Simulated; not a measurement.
# GeBi3: what a guessed cell relaxes into, part 2 of 2

Where does this trial cell of GeBi3 go when cell and atoms are let free?

DFT PBE, scalar-relativistic, plane waves, PAW. Earlier steps stand in the parts before.

## (4) Relaxation on the finer mesh

The end of the coarse run is made exact in the group found at a tolerance of 0.06 Å and reduced to its primitive cell.

input.yaml

```yaml
crystal:
  lattice:
    - [4.9016318761, 0.0, 0.0]
    - [0.0, 4.9016318761, 0.0]
    - [0.0, 0.0, 4.9016318761]
  atoms:
    - { symbol: Ge, position: [0.0, 0.0, 0.0] }
    - { symbol: Bi, position: [0.0, 0.5, 0.5] }
    - { symbol: Bi, position: [0.5, 0.0, 0.5] }
    - { symbol: Bi, position: [0.5, 0.5, 0.0] }
basis:
  ecutwfc: 420
kpoints:
  mp_grid: { grid: [10, 10, 10] }
hamiltonian:
  xc: pbe
scf:
  occupations: { method: gaussian, width: 0.1 }
output:
  forces: true
  stress: true
  eigenvalues: true
relax:
  adjacent_minimum: "off"
  f_tol: 0.01
  max_steps: 80
  cell: { stress_tol: 0.05 }
```

On the command line:

```bash
> dft run input.yaml --threads 1 --pin off --max-ram 2048MiB --backend cpu --events-out ev --progress --plain --runs-dir out
```

Log:

```text
Warning: RAYON_NUM_THREADS=1 ignored (pool sized by the plan → 1); use --threads N
Engine: dft, aarch64-unknown-linux-gnu
Pseudopotentials: kind: paw
Pseudopotential: Ge, paw, valence charge 14, recommended cutoff 420 eV (normal), Ge.paw
Pseudopotential: Bi, paw, valence charge 15, recommended cutoff 420 eV (normal), Bi.paw
Functional definition: PBE
  parameter kappa = 0.804
  parameter beta = 0.06672455060314922
  exchange = pbe_x(kappa = kappa, mu = beta*pi^2/3)
  correlation = pbe_c(beta = beta)
Crystal: 4 atoms, lattice volume = 117.767 Å³
Basis set: ecut = 420 eV, 2325 PW (Γ), exchange–correlation on 72×72×72 points (8 copies of the dense FFT grid, shifted against one another)
Bands: 36, of which v1, the nominal top of the filled ones, is band 30 counted from 1 (29 counted from 0)
Symmetry: 48 space group operations
Space group: Pm-3m (ITA 221), of the structure as read, at distance tolerance 4.9e-5 Å
k-points: 56 of 1000
Non-local potential: Ge, projectors of the file, l = 0: 2, l = 1: 2, l = 2: 3, l = 3: 1
Non-local potential: Bi, projectors of the file, l = 0: 2, l = 1: 2, l = 2: 2, l = 3: 2
PAW form: soft (Blöchl's): semilocal exchange-correlation on the pseudo side does not see the compensation charge
PAW one-centre angular grid: Ge, 590 points (default); XC on 64 Gauss nodes
PAW one-centre angular grid: Bi, 590 points (default); XC on 64 Gauss nodes
Initial density: superposition of atomic densities (neutral atoms: chi_scale 0, normalization atom), corrected by the library's trained network
Initial wavefunctions: pseudopotential atomic-orbital guess
Functional: x = pbe(κ = 0.804, μ = 0.2195149727645171), c = pbe(β = 0.06672455060314922)
SCF iter   1: F=—  HF=-41483.578193 eV  |F-HF|=—  |Δ(HF+E_count)|=         —  Δρ=1.05e-3  dr2=1.85e-3  ethr=1.77e-3  ⟨swp⟩=6.6  Hψ=8422  notcnv=0
preconditioner: auto → Kerker (q_TF=auto, 2.431 Å⁻¹)  [metal: Δε(μ)=0.006 eV  Ē_g=19.976 eV  σ=0.100 eV  W_gap=0.04  n_scr=26 (ndim 8)  ℏωp=26.3 eV  f_vac=0.000  D(μ)=2.70/eV (n_scr^D=18)]
SCF iter   2: F=—  HF=-41483.576310 eV  |F-HF|=—  |Δ(HF+E_count)|=   1.88e-3  Δρ=6.54e-4  dr2=6.52e-4  ethr=3.13e-6  ⟨swp⟩=2.0  Hψ=4069  notcnv=0
SCF iter   3: F=—  HF=-41483.576346 eV  |F-HF|=—  |Δ(HF+E_count)|=   3.57e-5  Δρ=2.84e-4  dr2=1.93e-4  ethr=1.10e-6  ⟨swp⟩=2.3  Hψ=3489  notcnv=0
SCF iter   4: F=—  HF=-41483.576320 eV  |F-HF|=—  |Δ(HF+E_count)|=   2.67e-5  Δρ=1.07e-4  dr2=1.83e-5  ethr=3.27e-7  ⟨swp⟩=2.0  Hψ=3574  notcnv=0
SCF iter   5: F=—  HF=-41483.576283 eV  |F-HF|=—  |Δ(HF+E_count)|=   3.69e-5  Δρ=5.73e-5  dr2=3.69e-6  ethr=3.11e-8  ⟨swp⟩=2.0  Hψ=3511  notcnv=0
SCF iter   6: F=—  HF=-41483.576283 eV  |F-HF|=—  |Δ(HF+E_count)|=   3.19e-7  Δρ=1.38e-5  dr2=2.04e-7  ethr=6.25e-9  ⟨swp⟩=2.0  Hψ=3518  notcnv=0
SCF iter   7: F=-41483.576283 eV  HF=-41483.576283 eV  |F-HF|=3.67e-9  |Δ(HF+E_count)|=   5.02e-8  Δρ=4.42e-6  dr2=1.35e-8  ethr=1.69e-10  ⟨swp⟩=7.7  Hψ=8079  notcnv=0
SCF 1 converged in 7 iterations: F = -41483.576283 eV  dr2 = 1.35e-8
relax step   1: F+E_penalty+E_count = -41483.57628302 eV  Δ(F+E_penalty+E_count) = +0.000e0 eV  max|allowed force component| = 8.461e-29 eV/Å  Δτ_max = 0.0000 Å  P = -0.456 GPa  Ω = 117.767 Å³  (7 SCF iters, dr2 threshold 1.00e-7 eV, accepted)
Crystal: 4 atoms, lattice volume = 116.355 Å³
Basis set: ecut = 420 eV, 2301 PW (Γ), exchange–correlation on 72×72×72 points (8 copies of the dense FFT grid, shifted against one another)
Initial density: handed on by an earlier stage of this run
Initial wavefunctions: those handed on with the density
iter 1 solved again at ethr=4.20e-7 eV; its pass at ethr=3.10e-3 eV (dr2=2.48e-4 eV) is discarded
SCF iter   1: F=—  HF=-41483.577886 eV  |F-HF|=—  |Δ(HF+E_count)|=         —  Δρ=2.27e-4  dr2=2.10e-4  ethr=4.20e-7  ⟨swp⟩=2.3  Hψ=11058  notcnv=0
preconditioner: auto → Kerker (q_TF=auto, 2.436 Å⁻¹)  [metal: Δε(μ)=0.007 eV  Ē_g=20.004 eV  σ=0.100 eV  W_gap=0.04  n_scr=26 (ndim 8)  ℏωp=26.4 eV  f_vac=0.000  D(μ)=2.69/eV (n_scr^D=18)]
SCF iter   2: F=—  HF=-41483.577836 eV  |F-HF|=—  |Δ(HF+E_count)|=   4.91e-5  Δρ=1.25e-4  dr2=6.19e-5  ethr=3.56e-7  ⟨swp⟩=1.0  Hψ=2018  notcnv=0
SCF iter   3: F=—  HF=-41483.577824 eV  |F-HF|=—  |Δ(HF+E_count)|=   1.23e-5  Δρ=4.35e-5  dr2=2.31e-6  ethr=1.05e-7  ⟨swp⟩=2.0  Hψ=3415  notcnv=0
SCF iter   4: F=-41483.577823 eV  HF=-41483.577823 eV  |F-HF|=1.38e-8  |Δ(HF+E_count)|=   1.58e-6  Δρ=1.74e-5  dr2=3.83e-7  ethr=6.78e-10  ⟨swp⟩=6.9  Hψ=9392  notcnv=0
SCF 2 converged in 4 iterations: F = -41483.577823 eV  dr2 = 3.83e-7
relax step   2: F+E_penalty+E_count = -41483.57782260 eV  Δ(F+E_penalty+E_count) = -1.540e-3 eV  max|allowed force component| = 3.573e-29 eV/Å  Δτ_max = 0.0000 Å  P = +0.178 GPa  Ω = 116.355 Å³  energy of the carried Pulay correction = +2.837e-4 eV  (4 SCF iters, dr2 threshold 4.00e-7 eV, accepted)
Crystal: 4 atoms, lattice volume = 116.748 Å³
iter 1 solved again at ethr=3.49e-8 eV; its pass at ethr=3.10e-3 eV (dr2=2.06e-5 eV) is discarded
SCF iter   1: F=—  HF=-41483.577981 eV  |F-HF|=—  |Δ(HF+E_count)|=         —  Δρ=6.40e-5  dr2=1.57e-5  ethr=3.49e-8  ⟨swp⟩=3.0  Hψ=9859  notcnv=0
preconditioner: auto → Kerker (q_TF=auto, 2.435 Å⁻¹)  [metal: Δε(μ)=0.005 eV  Ē_g=19.994 eV  σ=0.100 eV  W_gap=0.03  n_scr=26 (ndim 8)  ℏωp=26.4 eV  f_vac=0.000  D(μ)=2.69/eV (n_scr^D=18)]
SCF iter   2: F=—  HF=-41483.577959 eV  |F-HF|=—  |Δ(HF+E_count)|=   2.15e-5  Δρ=3.41e-5  dr2=4.54e-6  ethr=2.65e-8  ⟨swp⟩=1.0  Hψ=2016  notcnv=0
SCF iter   3: F=-41483.577958 eV  HF=-41483.577958 eV  |F-HF|=8.27e-8  |Δ(HF+E_count)|=   1.02e-6  Δρ=7.47e-6  dr2=4.60e-8  ethr=1.35e-10  ⟨swp⟩=5.3  Hψ=9676  notcnv=0
SCF 3 converged in 3 iterations: F = -41483.577958 eV  dr2 = 4.60e-8
relax step   3: F+E_penalty+E_count = -41483.57795811 eV  Δ(F+E_penalty+E_count) = -1.355e-4 eV  max|allowed force component| = 2.473e-29 eV/Å  Δτ_max = 0.0000 Å  P = -0.003 GPa  Ω = 116.748 Å³  energy of the carried Pulay correction = +2.043e-4 eV  (3 SCF iters, dr2 threshold 7.95e-8 eV, accepted)
Initial wavefunctions: pseudopotential atomic-orbital guess (no wavefunctions were taken with the density)
iter 1 solved again at ethr=1.16e-7 eV; its pass at ethr=3.10e-3 eV (dr2=6.85e-5 eV) is discarded
SCF iter   1: F=—  HF=-41483.577797 eV  |F-HF|=—  |Δ(HF+E_count)|=         —  Δρ=1.32e-5  dr2=8.25e-8  ethr=1.16e-7  ⟨swp⟩=3.4  Hψ=14308  notcnv=0
preconditioner: auto → Kerker (q_TF=auto, 2.435 Å⁻¹)  [metal: Δε(μ)=0.005 eV  Ē_g=19.993 eV  σ=0.100 eV  W_gap=0.03  n_scr=26 (ndim 8)  ℏωp=26.4 eV  f_vac=0.000  D(μ)=2.69/eV (n_scr^D=18)]
SCF iter   2: F=—  HF=-41483.577764 eV  |F-HF|=—  |Δ(HF+E_count)|=   3.34e-5  Δρ=5.92e-6  dr2=1.31e-8  ethr=1.40e-10  ⟨swp⟩=2.7  Hψ=4223  notcnv=0
SCF iter   3: F=—  HF=-41483.577764 eV  |F-HF|=—  |Δ(HF+E_count)|=   3.59e-9  Δρ=2.22e-6  dr2=2.51e-9  ethr=2.22e-11  ⟨swp⟩=2.9  Hψ=3674  notcnv=0
SCF iter   4: F=—  HF=-41483.577764 eV  |F-HF|=—  |Δ(HF+E_count)|=  9.68e-10  Δρ=2.96e-7  dr2=1.16e-10  ethr=4.26e-12  ⟨swp⟩=2.0  Hψ=3669  notcnv=0
SCF iter   5: F=-41483.577764 eV  HF=-41483.577764 eV  |F-HF|=7.28e-12  |Δ(HF+E_count)|=  6.55e-11  Δρ=1.03e-7  dr2=1.42e-11  ethr=1.00e-12  ⟨swp⟩=5.6  Hψ=7959  notcnv=0
SCF 4 converged in 5 iterations: F = -41483.577764 eV  dr2 = 1.42e-11
relax step   4: F+E_penalty+E_count = -41483.57776365 eV  Δ(F+E_penalty+E_count) = +1.945e-4 eV  max|allowed force component| = 8.078e-30 eV/Å  Δτ_max = 0.0000 Å  P = -0.002 GPa  Ω = 116.748 Å³  stress off target by 2.28e-3 GPa  SCF on the basis re-selected at this cell (its energy is not comparable with the rows above)  (5 SCF iters)
basis re-selected at this cell: Δ(F+E_penalty+E_count) = +1.945e-4 eV, ΔP = +0.000 GPa vs the last step (what re-selecting the basis moved, of the pressure what is left beyond the Pulay correction that the steps carried, after the strain that the cell walked since its last selection, with what the two solves' SCF thresholds leave and, on support functions, any second-order correction that the steps lacked; it is no measure of the basis error at this ecutwfc). This SCF's stress stands 2.28e-3 GPa from its target on what of the cell is left free (relax.cell.stress_tol is 5.00e-2 GPa) and its largest allowed force component is 8.08e-30 eV/Å (relax.f_tol is 1.00e-2 eV/Å): within both
SCF converged after 5 iterations
Free energy (F): -41483.577764 eV
Harris-Foulkes:  -41483.577764 eV  (|F-HF|=7.28e-12)
Internal energy: -41483.564306 eV  (E = F + TS)
E sigma→0 (E₀):  -41483.571035 eV
Entropy (-TS):   -0.013458 eV (-3.364 meV/atom)
Fermi energy:    11.169731 eV
--- Per-component energies (eV) ---
  E_band       = -390.669800
  E_kinetic    = 1014.031697
  E_local      = -6516.019819  (includes V_loc(G=0)·N_el)
  E_nonlocal   = 2093.572090
  E_hartree    = 2337.595138
  E_xc         = -529.064992
  E_vxc        = -496.513743  (∫ρ·V_xc dr)
  E_paw        = -34003.471549  (= ΣΔE_a)
  E_vpaw       = -1160.929417  (= ΣTr[D̂ρ^β])
  E_aug_tail   = -0.000997  (compensation charges beyond the density's cutoff)
  E_ewald      = -5880.205875
  E_smearing   = -0.013458  (= −TS)
  E_closure    = 0.000000  (closes the sum)
  Σ components = -41483.577764   (vs F -41483.577764, Δ=0.00e0)
--- Forces (eV/Å), atoms counted from 1 ---
  atom   1  Ge    -0.00000000     0.00000000     0.00000000
  atom   2  Bi    -0.00000000     0.00000000     0.00000000
  atom   3  Bi     0.00000000     0.00000000     0.00000000
  atom   4  Bi     0.00000000     0.00000000    -0.00000000
  max |Σ_I F_I| component: 2.50e-29 eV/Å
--- Stress (GPa, compression-positive) ---
       -0.002278      -0.000000       0.000000
       -0.000000      -0.002278      -0.000000
        0.000000      -0.000000      -0.002278
  P = ⅓ Tr σ = -0.0023 GPa (-0.023 kbar)
--- Band table (eV; the first three rows and the last of 56) ---
  k-point 0: bands = ["-13.8125", "-13.8125", "-13.8125", "-13.8117", "-13.8117", "-12.0201", "-12.0201", "-12.0201", "-11.9966", "-11.9194", "-11.9194", "-11.8569", "-11.8569", "-11.8569", "-11.8427", "-11.8427", "-11.7795", "-11.7655", "-11.7655", "-11.7655", "-2.2615", "1.6949", "1.6949", "3.9932", "6.8381", "6.8381", "6.8381", "11.8866", "11.8866", "11.8866", "11.8929", "11.8929", "11.8929", "15.3931", "15.5959", "15.5959"]
  k-point 1: bands = ["-13.8125", "-13.8124", "-13.8124", "-13.8117", "-13.8116", "-12.0194", "-12.0142", "-12.0142", "-11.9931", "-11.9191", "-11.9163", "-11.8575", "-11.8572", "-11.8572", "-11.8457", "-11.8426", "-11.7823", "-11.7718", "-11.7718", "-11.7655", "-2.2042", "1.5295", "1.7043", "3.9004", "6.9103", "6.9103", "7.1933", "11.5982", "11.5982", "11.6311", "11.6641", "11.9605", "11.9605", "15.5898", "15.8669", "16.0316"]
  k-point 2: bands = ["-13.8125", "-13.8122", "-13.8122", "-13.8116", "-13.8114", "-12.0178", "-11.9973", "-11.9973", "-11.9831", "-11.9182", "-11.9073", "-11.8592", "-11.8581", "-11.8581", "-11.8544", "-11.8425", "-11.7905", "-11.7900", "-11.7900", "-11.7655", "-2.0340", "1.0865", "1.7291", "3.7644", "7.1247", "7.1247", "8.0550", "10.9217", "10.9217", "11.1108", "11.1933", "12.1704", "12.1704", "15.1748", "15.7087", "15.7087"]
  k-point 55: bands = ["-13.8123", "-13.8123", "-13.8123", "-13.8109", "-13.8109", "-11.9610", "-11.9610", "-11.9610", "-11.9470", "-11.9470", "-11.9470", "-11.9282", "-11.8536", "-11.8536", "-11.8536", "-11.8372", "-11.8372", "-11.7804", "-11.7804", "-11.7804", "0.4373", "0.4373", "0.4373", "3.2469", "5.5605", "6.1441", "6.1441", "6.1441", "14.7660", "14.7660", "14.7660", "14.8896", "14.8896", "15.1914", "15.1914", "15.1914"]
--- Relaxed structure (3 steps of the walk, 3 accepted, 1 SCFs on fresh bases) ---
  F+E_penalty+E_count = -41483.57776365 eV   max|allowed force component| = 8.078e-30 eV/Å   (the final SCF, on the basis selected at the relaxed cell)
  cell:  # Å, volume = 116.7484 Å³
    - [4.887464422304839, -1.2839532962581572e-34, 1.2839532962581572e-34]
    - [-2.5679065925163143e-34, 4.887464422304839, 0.0]
    - [1.2839532962581572e-34, 0.0, 4.887464422304839]
  atoms:
    - { symbol: Ge, position: [-1.6751019654164897e-46, -2.1743402436693693e-37, 2.046437876295289e-37] }
    - { symbol: Bi, position: [4.988448054916074e-47, 0.5, 0.5] }
    - { symbol: Bi, position: [0.5, -2.1743402435799975e-37, 0.5] }
    - { symbol: Bi, position: [0.5, 0.5, -5.2118911846797815e-48] }
```

Wall time 44 s (1 thread of Arm Neoverse V2, shared host); peak memory 0.48 GiB.

Step by step:

```
step  energy from step 1 (eV/cell)  largest force component (eV/Å)  pressure (GPa)  volume (Å³)
   1                        0.0000                          0.0000           -0.46       117.77
   2                       -0.0015                          0.0000            0.18       116.36
   3                       -0.0017                          0.0000            0.00       116.75
   4                       -0.0015                          0.0000            0.00       116.75
```

Step 1 is the start. Step 4 repeats the geometry before it on a plane-wave basis chosen anew for that cell, so its energy need not be comparable with the rows above.

|  | before | after | change |
| --- | --- | --- | --- |
| a (Å) | 4.902 | 4.887 | -0.3 % |
| b (Å) | 4.902 | 4.887 | -0.3 % |
| c (Å) | 4.902 | 4.887 | -0.3 % |
| volume (Å³/atom) | 29.44 | 29.19 | -0.9 % |
| shortest distance (Å) | 3.466 | 3.456 | -0.3 % |
| space group (0.01 Å) | Pm-3m | Pm-3m | same |

The run keeps the 48 symmetry operations of the start, so it could not have lowered the symmetry.

## (5) Outcome

This closing draws on all 2 parts. Changes of volume or cell count from the first structure of part 1.

```
                              quantity                                                                      value
symmetry at the end (tolerance 0.05 Å)                                                space group Pm-3m (No. 221)
                     conventional cell  a = 4.887 Å, b = 4.887 Å, c = 4.887 Å, α = 90.00°, β = 90.00°, γ = 90.00°
                                volume                                                              29.19 Å³/atom
              energy over the elements                                                              +0.26 eV/atom
                       gap on the mesh                                                               none (metal)
```

The space group Pm-3m (No. 221) is kept, and the volume per atom grows by 7.3 % from the first guess. With a positive formation energy it can't be a ground state. No finished test with a distortion of lower symmetry is shown, so the end may be a saddle point. The runs treat Bi without spin-orbit coupling.
